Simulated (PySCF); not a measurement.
# NiF₄: structure of the quintet

The task is one start of a wider search on NiF₄: the quintet, built as tetrahedral. It is relaxed, tested by its Hessian and followed downhill if it is a saddle.

The runs use PySCF 2.14.0; B3LYP, basis Ni def2-SVP, F def2-SVP, no relativity, density fitting.

## 1. Starting geometry

5 atoms, charge 0, spin multiplicity 5.

Bond lengths: Ni1–F2 1.740 Å, Ni1–F3 1.740 Å, Ni1–F4 1.740 Å, Ni1–F5 1.740 Å. Angles: F2–Ni1–F3 109.5°, F2–Ni1–F4 109.5°, F2–Ni1–F5 109.5°, F3–Ni1–F4 109.5°, F3–Ni1–F5 109.5°, F4–Ni1–F5 109.5°.

```xyz
5
charge 0 multiplicity 5
Ni    0.0000    0.0000    0.0000
F     1.4207    0.0000    1.0046
F    -1.4207    0.0000    1.0046
F     0.0000    1.4208   -1.0046
F     0.0000   -1.4207   -1.0046
```

## 2. Relaxation: tetrahedral start, quintet

One driver script runs all steps and calls PySCF; scf.py shows how it sets up the SCF of each step. The optimiser is the driver's own. Before each start the driver seeks the lowest SCF state from one or more starting densities and follows internal instabilities, so scf.py alone need not reach the same state.

The program finds Td symmetry in the start, which this walk keeps. Threshold on the gradient: 0.0003 Eh/bohr, with a further test on the energy change.

File scf.py:

```python
from pyscf import gto, scf, dft
mol = gto.M(atom='''
Ni     0.000000     0.000000    -0.000000
F      1.420726    -0.000049     1.004605
F     -1.420726    -0.000000     1.004605
F      0.000025     1.420751    -1.004570
F     -0.000025    -1.420701    -1.004640''',
    basis={'Ni': 'def2-SVP', 'F': 'def2-SVP'},
    charge=0, spin=4)
mf = dft.UKS(mol, xc='B3LYP')
mf.grids.atom_grid = (50, 194)
aux = {'Ni': 'def2-universal-JKFIT', 'F': 'def2-universal-JKFIT'}
mf = mf.density_fit(auxbasis=aux)
mf.kernel()
```

Steps of the walk:

```
step   energy (Eh)  change (kJ/mol)  largest symmetric gradient (Eh/bohr)
   0  -1907.125509             0.00                               0.00280
   1  -1907.125598            -0.23                               0.00012
   2  -1907.125598            -0.23                               0.00000
```

The walk ran for 11 s (4 threads, shared host).

End point (Td, 2 steps, 0.2 kJ/mol gained): Ni–F 1.747 Å (×4); F–Ni–F 109.5° (×6). A gradient of 0.0016 Eh/bohr that breaks the symmetry is left: this electronic state wants a lower symmetry.

## 3. Relaxing without the symmetry constraint

The geometry is nudged along the force that breaks the symmetry.

The program finds D2d symmetry in the start, which may break.

scf.py: that of step 2 with these lines changed.

```diff
@@ -3,5 +3,5 @@
-Ni     0.000000     0.000000    -0.000000
-F      1.420726    -0.000049     1.004605
-F     -1.420726    -0.000000     1.004605
-F      0.000025     1.420751    -1.004570
-F     -0.000025    -1.420701    -1.004640''',
+Ni     0.000000    -0.000000     0.000000
+F      1.421987    -0.000117     1.014763
+F     -1.421686     0.000109     1.015185
+F     -0.000037     1.421840    -1.014969
+F     -0.000264    -1.421833    -1.014980''',
```

Energy and gradient, step by step:

```
step   energy (Eh)  change (kJ/mol)  largest gradient (Eh/bohr)
   0  -1907.125704             0.00                     0.00131
   1  -1907.125871            -0.44                     0.00064
   2  -1907.125924            -0.58                     0.00004
```

The walk took 11 s.

Positions (Å) and forces (eV/Å) along the way:

```
step 0
Ni   0.000   0.000   0.000   0.000   0.000   0.000
F    1.422   0.000   1.015  -0.049   0.000   0.067
F   -1.422   0.000   1.015   0.049   0.000   0.067
F    0.000   1.422  -1.015   0.000  -0.049  -0.067
F    0.000  -1.422  -1.015   0.000   0.049  -0.067
step 1
Ni   0.000   0.000   0.000   0.000   0.000   0.000
F    1.411   0.000   1.030  -0.025   0.000   0.033
F   -1.411   0.000   1.030   0.025   0.000   0.033
F    0.000   1.411  -1.030   0.000  -0.025  -0.033
F    0.000  -1.411  -1.030   0.000   0.025  -0.033
step 2
Ni   0.000   0.000   0.000   0.000   0.000   0.000
F    1.401   0.000   1.044   0.000   0.000  -0.002
F   -1.401   0.000   1.045   0.000   0.000  -0.002
F    0.000   1.401  -1.044   0.000   0.000   0.002
F    0.000  -1.401  -1.044   0.000   0.000   0.002
```

It settles in D2d symmetry, 0.6 kJ/mol below the start, after 2 steps: Ni–F 1.747 Å (×4); F–Ni–F 106.6° (×2), F–Ni–F 110.9° (×4).

## 4. Is it a minimum? Harmonic modes

On the finer grid the gradient is checked again; gradients at displacements of ±0.01 bohr then give force constants and infrared intensities.

scf.py: that of step 3 with these lines changed.

```diff
@@ -3,5 +3,5 @@
-Ni     0.000000    -0.000000     0.000000
-F      1.421987    -0.000117     1.014763
-F     -1.421686     0.000109     1.015185
-F     -0.000037     1.421840    -1.014969
-F     -0.000264    -1.421833    -1.014980''',
+Ni    -0.000000    -0.000000     0.000000
+F      1.400819    -0.000104     1.044206
+F     -1.400637     0.000153     1.044450
+F      0.000038     1.400703    -1.044361
+F     -0.000219    -1.400752    -1.044295''',
@@ -11 +11 @@
-mf.grids.atom_grid = (50, 194)
+mf.grids.atom_grid = (75, 302)
```

This SCF starts from the last density.

Log of the central SCF (cycles and frontier levels):

```text
init E= -1907.12573368241
[... the frontier-level lines of each cycle are left out ...]
cycle= 1 E= -1907.125733666  delta_E= 1.64e-08  |g|= 0.000217  |ddm|= 0.0002
cycle= 2 E= -1907.12573340524  delta_E= 2.61e-07  |g|= 0.000882  |ddm|= 0.000726
cycle= 3 E= -1907.12573366893  delta_E= -2.64e-07  |g|= 0.000217  |ddm|= 0.000564
cycle= 4 E= -1907.125733684  delta_E= -1.51e-08  |g|= 1e-05  |ddm|= 0.000114
cycle= 5 E= -1907.12573368404  delta_E= -4.37e-11  |g|= 2.66e-06  |ddm|= 8.77e-06
Extra cycle  E= -1907.12573368407  delta_E= -2.41e-11  |g|= 3.98e-06  |ddm|= 1.42e-05
converged SCF energy = -1907.12573368407  <S^2> = 6.012581  2S+1 = 5.0050299
```

The whole step took 56 s.

Geometry: D2d; Ni–F 1.747 Å (×4); F–Ni–F 106.6° (×2), F–Ni–F 110.9° (×4).

Modes, for the most abundant isotopes:

```tsv
symmetry	ω (cm⁻¹)	IR (km/mol)
b1	77	0.0
e	173	27.3
a1	187	0.0
b2	221	5.8
a1	599	0.0
e	647	61.1
b2	681	17.2
```

All wavenumbers are real: a minimum.

Constants and moments:

```
Dipole moment                                                   : 0.00 D
Highest occupied level                                          : -10.89 eV
Lowest empty level                                              : -8.44 eV
Rotational constants                                            : 0.1131, 0.1071, 0.1071 cm⁻¹
Zero-point energy                                               : 20.4 kJ/mol
Principal polarisabilities                                      : 34.9, 36.1, 36.1 bohr³
Atomisation energy without zero-point energy                    : 1233 kJ/mol
Principal traceless quadrupole moments about the centre of mass : -0.38, 0.19, 0.19 D Å
Entropy at 298.15 K and 1 bar (electronic part: spin only)      : 343.9 J/(mol K)
Heat capacity Cp at 298.15 K                                    : 88.3 J/(mol K)
Enthalpy at 298.15 K above 0 K                                  : 19.50 kJ/mol
Rotational symmetry number                                      : 4
Spin squared ⟨S²⟩                                               : 6.013
```

Charges (e) and bond orders:

```csv
atom,Mulliken,Löwdin,polar tensor,spin (Mulliken),Mayer order to Ni1
Ni1,1.11,0.73,1.09,2.07,–
"F2,3,4,5",-0.28,-0.18,-0.27,0.48,0.94
```

Outer orbital energies (eV). α occupied: -12.58, -12.58, -12.40, -12.31, -11.86, -11.73, -11.65, -11.65; empty: -0.44, 4.04, 4.91, 4.91. β occupied: -13.29, -12.40, -12.40, -12.10, -11.61, -11.18, -11.18, -10.89; empty: -8.44, -7.12, -7.12, -6.71.

Mulliken populations on Ni1: s 6.34, p 12.63, d 7.91, f 0.00.

## 5. Summary of results

| quantity | value |
| --- | --- |
| minimum | quintet, D2d |
| geometry | Ni–F 1.747 Å (×4); F–Ni–F 106.6° (×2), F–Ni–F 110.9° (×4) |
| wavenumbers (cm⁻¹) | 77 (b1), 173 (e), 187 (a1), 221 (b2), 599 (a1), 647 (e), 681 (b2) |
| dipole moment | 0.00 D |
| highest occupied, lowest empty level (either spin) | -10.89, -8.44 eV |
| polar-tensor charge of Ni1 | +1.09 e |
| zero-point energy | 20.4 kJ/mol |
| entropy at 298.15 K | 343.9 J/(mol K) |
| atomisation energy (no zero-point energy) | 1233 kJ/mol |
| ⟨S²⟩ | 6.013 |

What this shows: From Td at the start the molecule goes to a D2d minimum. In the infrared the band at 647 cm⁻¹ (e, stretch) leads. The dipole vanishes although Ni1 carries +1.1 e by the polar tensor: the bond dipoles cancel. Only this shape and spin were tried, so other structures or states may lie lower. The soft modes, below some 90 cm⁻¹, carry numerical noise of tens of cm⁻¹, and the entropy with them. One determinant may miss the lowest occupation of an open d or f shell.

The search up to here took 1.8 min.
